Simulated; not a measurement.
# PtPb3: one candidate structure

Where does PtPb3 go from the start given, K3N type (P6_3/mcm, No. 193)?

Method: DFT PBE, scalar-relativistic, plane waves, PAW.

## Step 1: The structure to begin with

It takes space group P6_3/mcm (No. 193, hexagonal). The conventional cell has a = 6.958 Å, b = 6.958 Å, c = 6.774 Å, α = 90.00°, β = 90.00°, γ = 120.00°. Around Pt (site symmetry -3m) lie 6 Pb at 2.48 Å. Pb (site symmetry m2m) has 2 Pt at 2.48 Å as nearest neighbours.

Coordinates:

```
CELL_PARAMETERS angstrom
6.95791 0.00000 0.00000
-3.47895 6.02573 0.00000
0.00000 0.00000 6.77410
ATOMIC_POSITIONS crystal
Pt 0.00000 0.00000 0.00000
Pt 0.00000 0.00000 0.50000
Pb 0.26000 0.00000 0.25000
Pb 0.26000 0.26000 0.75000
Pb 0.00000 0.26000 0.25000
Pb 0.74000 0.00000 0.75000
Pb 0.74000 0.74000 0.25000
Pb 0.00000 0.74000 0.75000
```

This is candidate A: K3N type (P6_3/mcm, No. 193).

## Step 2: Quick check of gap, pressure and forces (candidate A)

Input file input.yaml:

```yaml
crystal:
  lattice:
    - [6.9579085439, 0.0, 0.0]
    - [-3.478954272, 6.0257255562, 0.0]
    - [0.0, 0.0, 6.7740997976]
  atoms:
    - { symbol: Pt, position: [0.0, 0.0, 0.0] }
    - { symbol: Pt, position: [0.0, 0.0, 0.5] }
    - { symbol: Pb, position: [0.26, 0.0, 0.25] }
    - { symbol: Pb, position: [0.26, 0.26, 0.75] }
    - { symbol: Pb, position: [0.0, 0.26, 0.25] }
    - { symbol: Pb, position: [0.74, 0.0, 0.75] }
    - { symbol: Pb, position: [0.74, 0.74, 0.25] }
    - { symbol: Pb, position: [0.0, 0.74, 0.75] }
basis:
  ecutwfc: 420
kpoints:
  mp_grid: { grid: [3, 3, 4] }
hamiltonian:
  xc: pbe
scf:
  occupations: { method: gaussian, width: 0.1 }
  lower_state_search: "off"
output:
  forces: true
  stress: true
  eigenvalues: true
```

On the command line:

```sh
dft run input.yaml --threads 1 --pin off --max-ram 2560MiB --backend cpu --events-out ev --progress --plain --runs-dir out
```

Output (excerpt; [...] marks lines left out):

```text
[...]
SCF converged after 7 iterations
Free energy (F): -96476.497120 eV
[...]
E sigma→0 (E₀):  -96476.485326 eV
Entropy (-TS):   -0.023589 eV (-2.949 meV/atom)
Fermi energy:    8.200514 eV
[...]
--- Forces (eV/Å), atoms counted from 1 ---
  atom   1  Pt     0.00000000     0.00000000    -0.00000000
  atom   2  Pt     0.00000000    -0.00000000    -0.00000000
  atom   3  Pb     7.11585919     0.00000000     0.00000000
  atom   4  Pb     3.55792959     6.16251483     0.00000000
  atom   5  Pb    -3.55792959     6.16251483     0.00000000
  atom   6  Pb    -7.11585919    -0.00000000     0.00000000
  atom   7  Pb    -3.55792959    -6.16251483     0.00000000
  atom   8  Pb     3.55792959    -6.16251483     0.00000000
[...]
--- Stress (GPa, compression-positive) ---
       19.032646       0.000000       0.000000
       -0.000000      19.032646       0.000000
        0.000000       0.000000      28.312059
  P = ⅓ Tr σ = 22.1258 GPa (221.258 kbar)
--- Band table (eV; the first three rows and the last of 9) ---
[...]
```

Wall time 10 s (1 thread of Arm Neoverse V1, shared host); peak memory 0.54 GiB.

Read-out: pressure 22.1 GPa, largest force 7.12 eV/Å, gap on this mesh none (metal). With stress or forces this large, a rough relaxation on a coarse mesh goes ahead of the careful one.

[end of part 1 of 4]
